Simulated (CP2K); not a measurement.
# SnTe (SMILES [Sn][Te]) at PM6

Aim: the vertical ionisation energy of SnTe at PM6, from 2 runs. 

The results are computed with CP2K 2026.2.

6 further runs of the same task are left out: 4 that didn't finish, 2 set aside as unsound or not needed.

## (1) The molecule

SnTe has 2 atoms, charge 0, and is taken as a singlet. SMILES: `[Sn][Te]`. The coordinates come from a PBE0-D4/def2-TZVP relaxation.

Bond lengths: Sn1–Te2 2.518 Å.

## (2) The energy at PM6

Input file job.inp:

```
&GLOBAL
   PROJECT job
   RUN_TYPE ENERGY
   PRINT_LEVEL MEDIUM
&END GLOBAL

&FORCE_EVAL
   METHOD Quickstep
   &DFT
      # Quickstep
      &QS
         METHOD PM6
         EPS_DEFAULT 1.0E-10
         &SE
            &COULOMB
               CUTOFF [angstrom] 50
               RC_RANGE [angstrom] 0
            &END COULOMB
            &EXCHANGE
               CUTOFF [angstrom] 50
               RC_RANGE [angstrom] 0
            &END EXCHANGE
         &END SE
      &END QS
      # isolated system
      &POISSON
         PERIODIC NONE
         POISSON_SOLVER ANALYTIC
      &END POISSON
      &SCF
         SCF_GUESS ATOMIC
         EPS_SCF 1.0E-07
         MAX_SCF 100
         &DIAGONALIZATION
            ALGORITHM STANDARD
         &END DIAGONALIZATION
         &MIXING
            METHOD DIRECT_P_MIXING
            ALPHA 0.4
         &END MIXING
      &END SCF
      # extra output
      &PRINT
         &MOMENTS
            PERIODIC F
            REFERENCE COM
            MAX_MOMENT 1
         &END MOMENTS
         &MO ON
            ENERGIES T
            OCCUPATION_NUMBERS T
            NDIGITS 6
            &EACH
               QS_SCF 0
            &END EACH
            ADD_LAST NUMERIC
         &END MO
         &HIRSHFELD OFF
         &END HIRSHFELD
      &END PRINT
   &END DFT
   # structure
   &SUBSYS
      # vacuum box
      &CELL
         ABC 12 12 14.5
         PERIODIC NONE
      &END CELL
      &COORD
         Sn     6.000000     6.000000     5.991055
         Te     6.000000     6.000000     8.508945
      &END COORD
   &END SUBSYS
&END FORCE_EVAL
```

Command:

```sh
$ OMP_NUM_THREADS=1 cp2k.psmp -i job.inp -o job.out
```

Output:

```text
CP2K| version string:                                       CP2K version 2026.2
[...]
 GLOBAL| Method name                                                        CP2K
[...]
 GLOBAL| Run type                                                         ENERGY
[...]
                             - Atoms:                                          2
[...]
                             - Spherical basis functions:                      8
[...]
 Number of electrons:                                                         10
[...]
     1 P_Mix/Diag. 0.40E+00    0.0     0.96255805       -11.7110907282 -1.17E+01
[...]
    17 DIIS/Diag.  0.22E-07    0.0     0.00000006       -13.7992842628 -1.78E-14
  *** SCF run converged in    17 steps ***
  Core-core repulsion energy [eV]:                            116.33920916281114
  Core Hamiltonian energy [eV]:                              -554.84925127143754
  Two-electron integral energy [eV]:                          126.02484217765586
  Electronic energy [eV]:                                    -491.83683018260956
  Total energy [eV]:                                         -375.49762101979837
  Atomic reference energy [eV]:                               377.13834831579686
  Heat of formation [kcal/mol]:                                37.83607328621957
[...]
 SE_DIPOLE| Moment [Debye]          0.00000000      -0.00000000       1.99335427
 SE_DIPOLE| Derivative [a.u.]       0.00000000       0.00000000       0.00000000
 ENERGY| Total FORCE_EVAL ( QS ) energy [hartree]            -13.799284262763660
[...]
```

Run time: 0.2 s. Hardware: 1 thread of Arm Neoverse V2, shared host.

## (3) The doublet cation

Input file calc.inp:

```
&GLOBAL
  PROJECT_NAME calc
  RUN_TYPE ENERGY
  PRINT_LEVEL MEDIUM
&END GLOBAL

&FORCE_EVAL
  METHOD QS
  &DFT
    CHARGE 1
    MULTIPLICITY 2
    SPIN_POLARIZED T
    &QS
      METHOD PM6
      EPS_DEFAULT 1.0E-10
      &SE
        &COULOMB
          CUTOFF [angstrom] 50
          RC_RANGE [angstrom] 0
        &END COULOMB
        &EXCHANGE
          CUTOFF [angstrom] 50
          RC_RANGE [angstrom] 0
        &END EXCHANGE
      &END SE
    &END QS
    &POISSON
      PERIODIC NONE
      POISSON_SOLVER ANALYTIC
    &END POISSON
    &SCF
      SCF_GUESS ATOMIC
      EPS_SCF 1.0E-07
      MAX_SCF 40
      &OT ON
        MINIMIZER CG
        PRECONDITIONER FULL_SINGLE_INVERSE
      &END OT
      &OUTER_SCF
        EPS_SCF 1.0E-07
        MAX_SCF 10
      &END OUTER_SCF
    &END SCF
    &PRINT
      &MOMENTS
        PERIODIC F
        REFERENCE COM
        MAX_MOMENT 1
      &END MOMENTS
      &MO_CUBES
        NLUMO 3
        NHOMO -1
        WRITE_CUBE F
      &END MO_CUBES
      &HIRSHFELD OFF
      &END HIRSHFELD
    &END PRINT
  &END DFT
  &SUBSYS
    &CELL
      ABC [angstrom] 12 12 14.5
      PERIODIC NONE
    &END CELL
    &COORD
      Sn     6.000000     6.000000     5.991055
      Te     6.000000     6.000000     8.508945
    &END COORD
  &END SUBSYS
&END FORCE_EVAL
```

Command:

```sh
$ OMP_NUM_THREADS=1 cp2k.psmp -i calc.inp > calc.out 2>&1
```

Output:

```text
CP2K| version string:                                       CP2K version 2026.2
[...]
 GLOBAL| Method name                                                        CP2K
[...]
 GLOBAL| Run type                                                         ENERGY
[...]
                             - Atoms:                                          2
[...]
                             - Spherical basis functions:                      8
[...]
 Number of electrons:                                                          5
[...]
     1 OT CG       0.80E-01    0.0     0.36892734       -12.8524564875 -1.29E+01
[...]
    34 OT CG       0.92E-01    0.0     0.00000006       -13.4868250389 -3.55E-14
  *** SCF run converged in    34 steps ***
  Core-core repulsion energy [eV]:                            116.33920916281114
  Core Hamiltonian energy [eV]:                              -518.56940354179267
  Two-electron integral energy [eV]:                           70.47004248021845
  Electronic energy [eV]:                                    -483.33438230168349
  Total energy [eV]:                                         -366.99517313887230
  Atomic reference energy [eV]:                               377.13834831579686
  Heat of formation [kcal/mol]:                               233.90719486722301
[...]
 SE_DIPOLE| Moment [Debye]         -0.71842582       0.40607820       3.06054976
 SE_DIPOLE| Derivative [a.u.]       0.00000000       0.00000000       0.00000000
 *** WARNING in qs_scf_post_se.F:140 :: Printing of MO cube files not ***
 *** implemented for Semi-Empirical method.                           ***
 ENERGY| Total FORCE_EVAL ( QS ) energy [hartree]            -13.486825038868748
[...]
```

Run time: 1.5 s. Hardware: 1 thread of Arm Neoverse V2, shared host.

## (4) Outcome

At PM6:

```
                                          quantity           value
                        singlet SnTe: total energy    -13.79928 Eh
                       singlet SnTe: dipole moment          1.99 D
                         singlet SnTe: HOMO energy        -8.51 eV
                   singlet SnTe: heat of formation   37.8 kcal/mol
                      doublet cation: total energy    -13.48683 Eh
                 doublet cation: heat of formation  233.9 kcal/mol
vertical ionisation energy (to the doublet cation)        8.502 eV
```

**Reading.** Removing an electron at fixed nuclei costs 8.50 eV (196 kcal/mol).
